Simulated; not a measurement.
# wB97M-V/def2-SVP (core potential) run of CH5FOSn (SMILES C[O][SnH2][F])

Aim: the vertical ionisation energy of CH5FOSn at wB97M-V/def2-SVP (core potential), from 2 runs. 

The results are computed with an electronic-structure code.

97 further runs of the same task are left out: 97 set aside as unsound or not needed. Runs told in other sessions of the task aren't counted.

### Step 1. The structure to begin with

CH5FOSn: 9 atoms, total charge 0, spin state singlet. SMILES: `C[O][SnH2][F]`. Geometry: relaxed at PBE0-D4/def2-TZVP. This is one conformer, not always the lowest.

Bond lengths: C1–O2 1.409 Å, O2–Sn3 1.945 Å, Sn3–F4 1.923 Å, C1–H5 1.093 Å, C1–H6 1.099 Å, C1–H7 1.096 Å, Sn3–H8 1.701 Å, Sn3–H9 1.692 Å. Some angles: C1–O2–Sn3 120.6°, O2–Sn3–F4 105.1°, O2–C1–H5 108.0°, O2–C1–H6 112.6°, O2–C1–H7 111.9°, O2–Sn3–H8 110.5°, O2–Sn3–H9 106.7°, F4–Sn3–H8 104.5°, F4–Sn3–H9 107.3°, H5–C1–H6 107.7°.

### Step 2. The energy at wB97M-V/def2-SVP (core potential)

File molecule.yaml:

```yaml
basis:
  gaussian: {orbitals: def2-SVP}
crystal:
  periodic: [false, false, false]
  atoms:
    - {symbol: C, position_ang: [0.518500, 1.372900, 0.070100]}
    - {symbol: O, position_ang: [0.868000, 0.081800, -0.373800]}
    - {symbol: Sn, position_ang: [-0.399500, -1.388400, -0.243800]}
    - {symbol: F, position_ang: [-0.697400, -1.629400, 1.640500]}
    - {symbol: H, position_ang: [1.313300, 2.060500, -0.231100]}
    - {symbol: H, position_ang: [-0.420600, 1.731700, -0.373400]}
    - {symbol: H, position_ang: [0.422100, 1.418200, 1.160900]}
    - {symbol: H, position_ang: [-1.916000, -0.924300, -0.859900]}
    - {symbol: H, position_ang: [0.399900, -2.769100, -0.806400]}
hamiltonian: {xc: {name: wB97M-V}}
accuracy: high
output: {orbitals: {seedname: orbitals}}
```

On the command line:

```console
$ dft run molecule.yaml --threads 1 --pin off --max-ram 3480MiB --events-out events.jsonl --progress --plain --runs-dir runs
```

Output:

```text
Warning: RAYON_NUM_THREADS=1 ignored (pool sized by the plan → 1); use --threads N
Functional definition: wB97M-V
  name "wB97M-V"
  parameter omega = 0.3/bohr
  parameter cx = 0.15
  parameter cx01 = 1.007
  parameter cx10 = 0.259
  parameter css00 = 0.443
  parameter css04 = -1.437
  parameter css10 = -4.535
  parameter css20 = -3.390
  parameter css43 = 4.278
  parameter cos00 = 1.000
  parameter cos10 = 1.358
  parameter cos20 = 2.924
  parameter cos21 = -8.812
  parameter cos60 = -1.390
  parameter cos61 = 9.142
  parameter b = 6.0
  parameter c = 0.01
  gx(w, u) = 1 - cx + cx01*u + cx10*w
  gss(w, u) = css00 + css04*u^4 + css10*w + css20*w^2 + css43*w^4*u^3
  gos(w, u) = cos00 + cos10*w + (cos20 + cos21*u)*w^2 + (cos60 + cos61*u)*w^6
  exchange = spin_sum(e_x_unif_sr(omega)*gx(b97_w, b97_u_x)) + cx*exact_x_sr(omega) + exact_x_lr(omega)
  correlation = spin_sum(e_c_pw_mod_same_spin*gss(b97_w, b97_u_same))
      + integral(e_c_pw_mod_opposite_spin*gos(b97_w_opposite, b97_u_opposite)) + vv10(b, c)
2253 factors; integrals over basis functions are off by at most 3.4e-9 eV
394 factors; integrals over basis functions are off by at most 1.8e-9 eV
mean field evaluation 1: about -11700.6253 eV, gradient 5.1e1 eV
mean field evaluation 2: about -11698.9196 eV, gradient 6.4e1 eV
mean field evaluation 4: about -11705.6113 eV, gradient 1.9e0 eV
mean field evaluation 8: about -11705.7251 eV, gradient 1.2e-1 eV
mean field evaluation 16: about -11705.7252 eV, gradient 2.8e-5 eV
mean field -11705.72515968 eV, -430.1774651926 hartree, gradient 6.4e-8 eV, S^2 0.000000; 0 other end points of the search recorded, 0 dependent functions left out
reference -11705.72516493 eV, -430.1774653856 hartree; 25, 25 occupied and 68, 68 virtual orbitals, 2253 factors
Total energy: -11705.72516493 eV, -430.1774653856 hartree
```

It took 89 s on 1 thread of Arm Neoverse V2, shared host; peak memory 0.66 GiB.

### Step 3. The doublet cation at the same level

File job.yaml:

```yaml
crystal:
  periodic: [false, false, false]
  atoms:
    - {symbol: C, position_ang: [0.518500, 1.372900, 0.070100]}
    - {symbol: O, position_ang: [0.868000, 0.081800, -0.373800]}
    - {symbol: Sn, position_ang: [-0.399500, -1.388400, -0.243800]}
    - {symbol: F, position_ang: [-0.697400, -1.629400, 1.640500]}
    - {symbol: H, position_ang: [1.313300, 2.060500, -0.231100]}
    - {symbol: H, position_ang: [-0.420600, 1.731700, -0.373400]}
    - {symbol: H, position_ang: [0.422100, 1.418200, 1.160900]}
    - {symbol: H, position_ang: [-1.916000, -0.924300, -0.859900]}
    - {symbol: H, position_ang: [0.399900, -2.769100, -0.806400]}
basis:
  gaussian:
    orbitals: def2-SVP
total_charge: 1
magnetization:
  spin_polarized: true
  initial_magnetization: 1
hamiltonian:
  xc: {name: wB97M-V}
accuracy: high
output: {orbitals: {seedname: orbitals}}
```

On the command line:

```console
$ dft run job.yaml --threads 1 --pin off --max-ram 3480MiB --events-out events.jsonl --progress --plain --runs-dir runs
```

Output, shortened:

```text
Warning: RAYON_NUM_THREADS=1 ignored (pool sized by the plan → 1); use --threads N
[... 2 set-up lines as earlier in the session ...]
[...]
  gx(w, u) = 1 - cx + cx01*u + cx10*w
  gss(w, u) = css00 + css04*u^4 + css10*w + css20*w^2 + css43*w^4*u^3
  gos(w, u) = cos00 + cos10*w + (cos20 + cos21*u)*w^2 + (cos60 + cos61*u)*w^6
[...]
      + integral(e_c_pw_mod_opposite_spin*gos(b97_w_opposite, b97_u_opposite)) + vv10(b, c)
2254 factors; integrals over basis functions are off by at most 3.4e-9 eV
394 factors; integrals over basis functions are off by at most 1.8e-9 eV
[...]
mean field -11695.44041348 eV, -429.7995077411 hartree, gradient 9.9e-8 eV, S^2 0.754182; 2 other end points of the search recorded, 0 dependent functions left out
reference -11695.44041850 eV, -429.7995079258 hartree; 25, 24 occupied and 68, 69 virtual orbitals, 2254 factors
Total energy: -11695.44041850 eV, -429.7995079258 hartree
```

Run time: 4.9 min. Hardware: 1 thread of Arm Neoverse V2, shared host; peak memory 1.2 GiB.

### Step 4. Summary of results

Level: wB97M-V/def2-SVP (core potential).

| quantity | value |
| --- | --- |
| singlet CH5FOSn: total energy | -430.17747 Eh |
| singlet CH5FOSn: HOMO energy | -10.26 eV |
| singlet CH5FOSn: LUMO energy | 1.72 eV |
| singlet CH5FOSn: HOMO–LUMO gap | 11.97 eV |
| doublet cation: total energy | -429.79951 Eh |
| doublet cation: HOMO energy (highest over α and β) | -16.82 eV |
| doublet cation: LUMO energy (lowest over α and β) | -10.30 eV |
| doublet cation: ⟨S²⟩ | 0.754 |
| vertical ionisation energy (to the doublet cation) | 10.285 eV |

In words: Removing an electron at fixed nuclei costs 10.28 eV (237 kcal/mol). −ε(HOMO) before ionisation, 10.26 eV, is 0.03 eV below this ionisation energy.
